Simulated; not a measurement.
**Alloy of HfS2 and ZrS2 (1 of 9 Hf sites exchanged), 27 atoms**

How does this alloy cell relax, and what gap do PBEsol and HSE06 give?

All numbers are computed with an electronic-structure code (PAW, plane waves).

### Step 1. The system as built

27 atoms (8 Hf, 1 Zr, 18 S); a = 10.803 Å, b = 10.803 Å, c = 18.000 Å, α = 90.00°, β = 90.00°, γ = 120.00°. All atoms were shaken off their sites by about 0.02 Å along each axis.

Plan of the steps: (2) PBEsol cell relaxation at a 3×3×1 mesh, on 1 × NVIDIA GB300 Max-Q with 8 threads of Arm Neoverse-V2; (3) HSE06 single point at a 2×2×1 mesh, on 1 × NVIDIA GB300 Max-Q with 8 threads of Arm Neoverse-V2.

### Step 2. Relaxing cell and atoms with PBEsol

Input file in.yaml:

```yaml
crystal:
  lattice:
    - [10.803205, 0.000000, 0.000000]
    - [-5.401603, 9.355850, 0.000000]
    - [0.000000, 0.000000, 18.000000]
  atoms:
    - { symbol: Hf, position: [0.999326, 0.001605, 0.500313] }
    - { symbol: Hf, position: [0.003378, 0.336050, 0.500762] }
    - { symbol: Hf, position: [0.005475, 0.670598, 0.497571] }
    - { symbol: Hf, position: [0.333297, 0.999447, 0.501709] }
    - { symbol: Hf, position: [0.334302, 0.333024, 0.500887] }
    - { symbol: Hf, position: [0.333978, 0.667729, 0.498080] }
    - { symbol: Hf, position: [0.665263, 0.334373, 0.501265] }
    - { symbol: Hf, position: [0.661857, 0.665926, 0.501573] }
    - { symbol: Zr, position: [0.662781, 0.000715, 0.500008] }
    - { symbol: S, position: [0.109082, 0.221922, 0.580345] }
    - { symbol: S, position: [0.112956, 0.558850, 0.580366] }
    - { symbol: S, position: [0.110309, 0.888075, 0.579896] }
    - { symbol: S, position: [0.446898, 0.223447, 0.579376] }
    - { symbol: S, position: [0.440912, 0.551544, 0.581499] }
    - { symbol: S, position: [0.445209, 0.889031, 0.580762] }
    - { symbol: S, position: [0.777542, 0.220834, 0.580456] }
    - { symbol: S, position: [0.779767, 0.558938, 0.580843] }
    - { symbol: S, position: [0.776610, 0.889832, 0.579812] }
    - { symbol: S, position: [0.224202, 0.114481, 0.419551] }
    - { symbol: S, position: [0.224183, 0.446807, 0.419547] }
    - { symbol: S, position: [0.217956, 0.776501, 0.418932] }
    - { symbol: S, position: [0.559549, 0.112074, 0.419689] }
    - { symbol: S, position: [0.558440, 0.444675, 0.420972] }
    - { symbol: S, position: [0.553562, 0.777044, 0.419420] }
    - { symbol: S, position: [0.886323, 0.105244, 0.420317] }
    - { symbol: S, position: [0.889580, 0.442807, 0.420154] }
    - { symbol: S, position: [0.892181, 0.779628, 0.419766] }
kpoints:
  mp_grid: { grid: [3, 3, 1] }
hamiltonian:
  xc: pbesol
scf:
  occupations: { method: fermi_dirac, width: 0.01 }
relax:
  f_tol: 0.03
  max_steps: 80
  escape_saddle: false
  adjacent_minimum: "off"
  cell: { fix: [c, alpha, beta] }
output:
  forces: true
  eigenvalues: true
  populations: true
```

The runs that follow: HSE06 single point.

Before running it: what results should come out? Wanted: for each run, top filled to lowest empty; top filled below vacuum.

The runs gave:

```
             level        time  k points  top filled to lowest empty (eV)  top filled below vacuum (eV)
PBEsol, relaxation  16 s (GPU)     3×3×1                             1.11                          6.31
             HSE06  56 s (GPU)     2×2×1                             2.00                          6.95
```

```
     quantity                                                                          value
   relaxation                                               4 recorded steps, 0.18 eV gained
largest shift                                                                   0.07 Å (S25)
 relaxed cell  a = 10.807 Å, b = 10.807 Å, c = 18.000 Å, α = 90.00°, β = 90.00°, γ = 120.00°
```

Relaxation gains 0.18 eV, with shifts up to 0.07 Å (S25), while the volume changes by +0.1 %. Rows on different k points differ by sampling as well as by level.
